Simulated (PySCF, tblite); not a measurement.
# C4H7BFN: geometry, infrared bands and NMR shifts

Wanted: the infrared bands and NMR shifts of C4H7BFN (`FBN1C=CCC1`), by calculation.

Programs: tblite 0.8.0 and PySCF 2.14.0, with density-fitted response routines of our own. Each step states its level of theory. These are calculated values for one molecule in the gas phase, unless marked as measured. Atoms are numbered from 0 throughout.

## Step 1: Starting geometry

14 atoms, charge 0, multiplicity 1; geometry from: force field or distance geometry start.

Bonds of the start (Å): F0–B1 1.46, B1–N2 1.51, N2–C3 1.42, C3–C4 1.32, C4–C5 1.49, C5–C6 1.54, C6–N2 1.46, B1–H7 1.18, C3–H8 1.08, C4–H9 1.09, C5–H10 1.11, C5–H11 1.11, C6–H12 1.11, C6–H13 1.11.

## Step 2: Optimising the geometry with GFN2-xTB

What the job is given:

```
{"job": {"kind": "relax", "xc": "GFN2-xTB", "basis": "xTB"}, "charge": 0, "multiplicity": 1}
F      3.078900     0.386100     0.799200
B      2.239300    -0.301900    -0.169800
N      0.737600    -0.156600    -0.117100
C     -0.174900    -0.776800    -1.016000
C     -1.422000    -0.466300    -0.723500
C     -1.490000     0.466100     0.433500
C     -0.010700     0.663900     0.826300
H      2.755500    -0.990400    -0.972300
H      0.129100    -1.449200    -1.809800
H     -2.282000    -0.832600    -1.275800
H     -1.951400     1.427800     0.130100
H     -2.067000    -0.000000     1.265500
H      0.281200     1.729000     0.744200
H      0.175700     0.300600     1.863400
```

Command:

```sh
> OMP_NUM_THREADS=1 python probes_run.py task.json out
```

This one command runs all jobs of the session in turn.

What it wrote:

```text
step      E/eV     max force
  0    -573.54622    3.488
  1    -573.86936    2.185
  2    -573.98712    1.328
  3    -574.04003    1.058
  4    -574.07980    0.524
  5    -574.09354    0.411
  6    -574.11623    0.317
  7    -574.12362    0.293
  8    -574.13068    0.186
  9    -574.13286    0.096
 10    -574.13400    0.071
 11    -574.13456    0.069
 12    -574.13505    0.050
 13    -574.13535    0.046
 14    -574.13553    0.047
 15    -574.13567    0.036
 16    -574.13583    0.035
 17    -574.13596    0.029
 18    -574.13607    0.039
 19    -574.13619    0.043
 20    -574.13636    0.041
 21    -574.13657    0.039
 22    -574.13673    0.030
 23    -574.13681    0.023
 24    -574.13685    0.021
 25    -574.13689    0.017
 26    -574.13692    0.014
 27    -574.13694    0.006
```

The steps of the relaxation:

```
step  energy from step 0 (eV)  largest force (eV/Å)
   0                   0.0000                3.4875
   1                  -0.3231                2.1852
   2                  -0.4409                1.3276
   3                  -0.4938                1.0580
   4                  -0.5336                0.5245
   5                  -0.5473                0.4109
   6                  -0.5700                0.3165
   7                  -0.5774                0.2931
   8                  -0.5845                0.1859
   9                  -0.5866                0.0958
  10                  -0.5878                0.0707
  11                  -0.5883                0.0689
  12                  -0.5888                0.0496
  13                  -0.5891                0.0455
  14                  -0.5893                0.0466
  15                  -0.5895                0.0364
  16                  -0.5896                0.0354
  17                  -0.5897                0.0294
  18                  -0.5899                0.0387
  19                  -0.5900                0.0431
  20                  -0.5901                0.0408
  21                  -0.5904                0.0394
  22                  -0.5905                0.0296
  23                  -0.5906                0.0235
  24                  -0.5906                0.0211
  25                  -0.5907                0.0171
  26                  -0.5907                0.0136
  27                  -0.5907                0.0064
```

Distances of close pairs at the start and the end, largest changes first:

```
  bond  before (Å)  after (Å)  change (Å)
 B1–N2       1.510      1.389      -0.120
 F0–B1       1.455      1.336      -0.119
 N2–C3       1.423      1.391      -0.032
C5–H11       1.115      1.092      -0.023
C6–H13       1.115      1.093      -0.022
C5–H10       1.109      1.092      -0.017
C6–H12       1.107      1.092      -0.015
 C4–C5       1.487      1.501      +0.014
```

The next job starts from the end point, and lists it.

## Step 3: Vibrational analysis with GFN2-xTB

What the job is given:

```
{"job": {"kind": "ir", "xc": "GFN2-xTB", "basis": "xTB"}, "charge": 0, "multiplicity": 1}
F      2.849604     0.372885     0.752678
B      2.149087    -0.299643    -0.165506
N      0.765614    -0.174210    -0.144486
C     -0.145562    -0.782362    -1.002310
C     -1.406527    -0.468623    -0.732431
C     -1.471833     0.466752     0.440060
C      0.011193     0.643773     0.812453
H      2.727465    -0.958524    -0.940114
H      0.231974    -1.425235    -1.776146
H     -2.278589    -0.812709    -1.253211
H     -1.941144     1.413897     0.166146
H     -2.051457     0.036728     1.259485
H      0.334731     1.684190     0.733106
H      0.224768     0.302607     1.828109
```

What it wrote:

```text
mode    cm-1     km/mol
  1      68.7      0.47
  2     165.7      1.56
  3     170.3      3.31
  4     296.4      3.21
  5     440.9      9.90
  6     463.2      7.73
  7     642.2     12.82
  8     733.8    110.67
  9     763.2      1.40
 10     764.4      1.33
 11     831.1      0.61
 12     863.6      0.39
 13     887.7      8.70
 14     986.6      6.51
 15    1012.4      8.04
 16    1039.4      0.08
 17    1057.2     14.01
 18    1103.0      1.32
 19    1147.8    133.07
 20    1152.4      1.68
 21    1201.3      0.14
 22    1208.8     96.57
 23    1254.1      1.18
 24    1283.9      6.45
 25    1326.1     21.65
 26    1457.0    562.60
 27    1469.8      1.09
 28    1490.6      3.84
 29    1676.8     48.16
 30    2644.8    146.64
 31    2942.8      0.01
 32    2958.2     61.44
 33    2972.8     24.55
 34    2981.8     50.06
 35    3138.6     15.28
 36    3163.9     27.83
```

The strongest bands and the atoms that carry them (share of the mass-weighted mode):

```
cm⁻¹  km/mol                                   atoms
 734   110.7                        H7 60 %, B1 31 %
1148   133.1               B1 39 %, F0 20 %, N2 14 %
1209    96.6               N2 41 %, H8 17 %, C6 13 %
1457   562.6                        N2 52 %, B1 34 %
1677    48.2                        C3 48 %, C4 45 %
2645   146.6                                 H7 92 %
2958    61.4  H10 26 %, H11 25 %, H13 21 %, H12 19 %
2982    50.1  H11 33 %, H10 33 %, H12 15 %, H13 15 %
```

## Step 4: Nuclear shieldings: PBE0/pcSseg-1

Same as in step 3 but for these lines:

```diff
@@ -1,2 +1,2 @@
-{"job": {"kind": "ir", "xc": "GFN2-xTB", "basis": "xTB"}, "charge": 0, "multiplicity": 1}
+{"job": {"kind": "nmr", "xc": "PBE0", "basis": "pcSseg-1"}, "charge": 0, "multiplicity": 1}
 F      2.849604     0.372885     0.752678
```

Method: GIAO PBE0/pcSseg-1 NMR shielding, non-relativistic, gas phase.

What it wrote:

```text
coarse grid: 11920 points
cycle   1  E = -335.6468324127  dE =  1.015e+00  |g| = 5.053e-01  |ddm| = 3.321e+00
cycle   2  E = -335.6156562106  dE =  3.118e-02  |g| = 6.977e-01  |ddm| = 8.505e-01
cycle   3  E = -335.6948296941  dE = -7.917e-02  |g| = 7.435e-02  |ddm| = 4.971e-01
cycle   4  E = -335.6956954712  dE = -8.658e-04  |g| = 4.215e-02  |ddm| = 9.266e-02
cycle   5  E = -335.6960879153  dE = -3.924e-04  |g| = 1.066e-02  |ddm| = 3.833e-02
cycle   6  E = -335.6961112692  dE = -2.335e-05  |g| = 2.930e-03  |ddm| = 8.793e-03
cycle   7  E = -335.6961130723  dE = -1.803e-06  |g| = 7.410e-04  |ddm| = 2.807e-03
final grid: 116240 points
cycle   8  E = -335.7403238986  dE = -4.293e-05  |g| = 7.505e-03  |ddm| = 2.507e-02
cycle   9  E = -335.7403162416  dE =  7.657e-06  |g| = 9.475e-03  |ddm| = 1.393e-02
cycle  10  E = -335.7403380011  dE = -2.176e-05  |g| = 9.610e-04  |ddm| = 7.813e-03
cycle  11  E = -335.7403381866  dE = -1.855e-07  |g| = 2.835e-04  |ddm| = 8.398e-04
cycle  12  E = -335.7403382003  dE = -1.377e-08  |g| = 7.282e-05  |ddm| = 1.865e-04
cycle  13  E = -335.7403382014  dE = -1.021e-09  |g| = 2.086e-05  |ddm| = 6.635e-05
cycle  14  E = -335.7403382014  dE = -6.753e-11  |g| = 8.801e-06  |ddm| = 2.143e-05
converged SCF energy = -335.7403382014

GIAO shielding tensors (ppm)
atom      isotropic    diamagn.    paramagn.     s11        s22        s33       span
  0 F      276.093     468.623    -192.530    132.613    238.769    456.897    324.284
  1 B       74.660     194.408    -119.749     49.172     84.009     90.798     41.626
  2 N      108.847     327.509    -218.662     25.465    146.492    154.585    129.120
  3 C       46.078     248.888    -202.810    -55.376     73.081    120.528    175.904
  4 C       72.433     256.237    -183.803    -23.927     98.193    143.034    166.961
  5 C      153.445     248.634     -95.189    132.417    158.241    169.678     37.261
  6 C      140.748     244.160    -103.412    112.317    138.194    171.732     59.414
  7 H       27.218      30.177      -2.959     24.420     27.272     29.961      5.541
  8 H       25.360      30.718      -5.358     23.679     24.914     27.487      3.808
  9 H       26.571      31.091      -4.520     24.914     26.213     28.587      3.673
 10 H       28.840      29.208      -0.368     24.420     26.874     35.226     10.805
 11 H       28.841      29.208      -0.367     24.422     26.876     35.225     10.803
 12 H       27.820      29.663      -1.843     22.511     28.037     32.913     10.402
 13 H       27.821      29.661      -1.840     22.508     28.036     32.919     10.411
```

It took 33 s on 1 thread of Arm Neoverse N1, shared host; peak memory 0.71 GiB.

Shifts follow as δ = σ(reference) − σ, with reference shieldings (ppm) from runs at the same level and on the same kind of geometry: ¹H TMS 31.72, ¹³C TMS 186.9, ¹⁹F CFCl3 170.9, ¹⁵N NH3 267.7, ¹¹B BF3·OEt2 100.1. The references are single molecules in the gas phase, so shifts against H2O, NH3, PH3, H3PO4 or CFCl3 are not on the usual liquid scales and can be off by tens of ppm. Atoms listed in one row are averaged.

```
   atoms                                                  environment  σ (ppm)  δ (ppm)  δ scaled to CDCl3
      C3                               alkene carbon bearing nitrogen     46.1    140.8              135.6
      C4                β carbon of an enol-ether or enamine type C=C     72.4    114.5              109.8
      C6                                          sp3 CH2 bonded to N    140.7     46.2               43.2
      C5                                              allylic sp3 CH2    153.4     33.5               30.8
      H8                hydrogen on an alkene carbon bearing nitrogen    25.36     6.36               6.10
      H9  hydrogen on a β carbon of an enol-ether or enamine type C=C    26.57     5.15               4.96
      H7                           hydrogen on a boron bonded to F, N    27.22     4.50                  –
H12, H13                           hydrogen on an sp3 CH2 bonded to N    27.82     3.90               3.78
H10, H11                               hydrogen on an allylic sp3 CH2    28.84     2.88               2.82
      F0                                         fluorine bonded to B    276.1   -105.1                  –
      B1                                      boron bonded to F, N, H     74.7     25.4                  –
      N2                                             enamine nitrogen    108.8    158.9                  –
```

The scaled column applies a straight-line fit of computed shieldings to shifts measured in CDCl3, and one for carbons that bear F (root-mean-square error 0.16 ppm for H, 1.9 ppm for C).

The run also stored atomic charges by several schemes (e):

```
atoms  Mulliken    IAO  Hirshfeld  ESP fit
   F0     -0.32  -0.33      -0.15    -0.28
   B1      0.50   0.36       0.19     0.31
   N2     -0.64  -0.24      -0.11     0.13
   C3      0.22  -0.05       0.00    -0.47
   C4     -0.27  -0.21      -0.08    -0.08
   C5     -0.19  -0.27      -0.07    -0.12
   C6      0.04  -0.15      -0.01     0.00
```

Mayer bond orders: F0–B1 1.07, B1–N2 1.22, N2–C3 1.00, C3–C4 1.78, C4–C5 1.06, C5–C6 1.02, C6–N2 0.90.

Ring of atoms N2, C3, C4, C5, C6: NICS(0) -2.9, NICS(1) -1.8, NICS(1)zz -1.8 ppm (means of both faces).

## Step 5: Summary of results

| quantity | value |
| --- | --- |
| strongest single infrared mode (GFN2-xTB) | 1457 cm⁻¹, 563 km/mol |
| zero-point energy (GFN2-xTB) | 68.3 kcal/mol |
| ¹³C shifts against TMS (PBE0/pcSseg-1) | 140.8, 114.5, 46.2, 33.5 ppm |
| ¹H shifts against TMS (PBE0/pcSseg-1, means over atoms taken as alike) | 6.36, 5.15, 4.50, 3.90, 2.88 ppm |
| ¹⁹F shifts against CFCl3 (PBE0/pcSseg-1) | -105.1 ppm |
| ¹¹B shifts against BF3·OEt2 (PBE0/pcSseg-1) | 25.4 ppm |
| ¹⁵N shifts against NH3 (PBE0/pcSseg-1) | 158.9 ppm |

In words: Relaxing lowered the energy by 0.591 eV in 27 steps; the close pair that moved most is B1–N2, from 1.510 to 1.389 Å. No mode is imaginary among the 36: a minimum at this level. The strongest single mode, at 1457 cm⁻¹, moves mainly N2 and B1. GFN2-xTB is a fitted tight-binding method: band positions and strengths are rough. Its intensities can rank the bands wrongly. C3 (alkene carbon bearing nitrogen) lies farthest downfield among carbon, at 140.8 ppm; an sp2 carbon further deshielded by the attached heteroatom. H8 (hydrogen on an alkene carbon bearing nitrogen) lies farthest downfield among hydrogen, at 6.36 ppm; a vinylic proton, deshielded by the sp2 carbon and the C=C anisotropy. At PBE0/pcSseg-1: The largest span, 324 ppm, is at F0, where the paramagnetic term is -193 ppm.
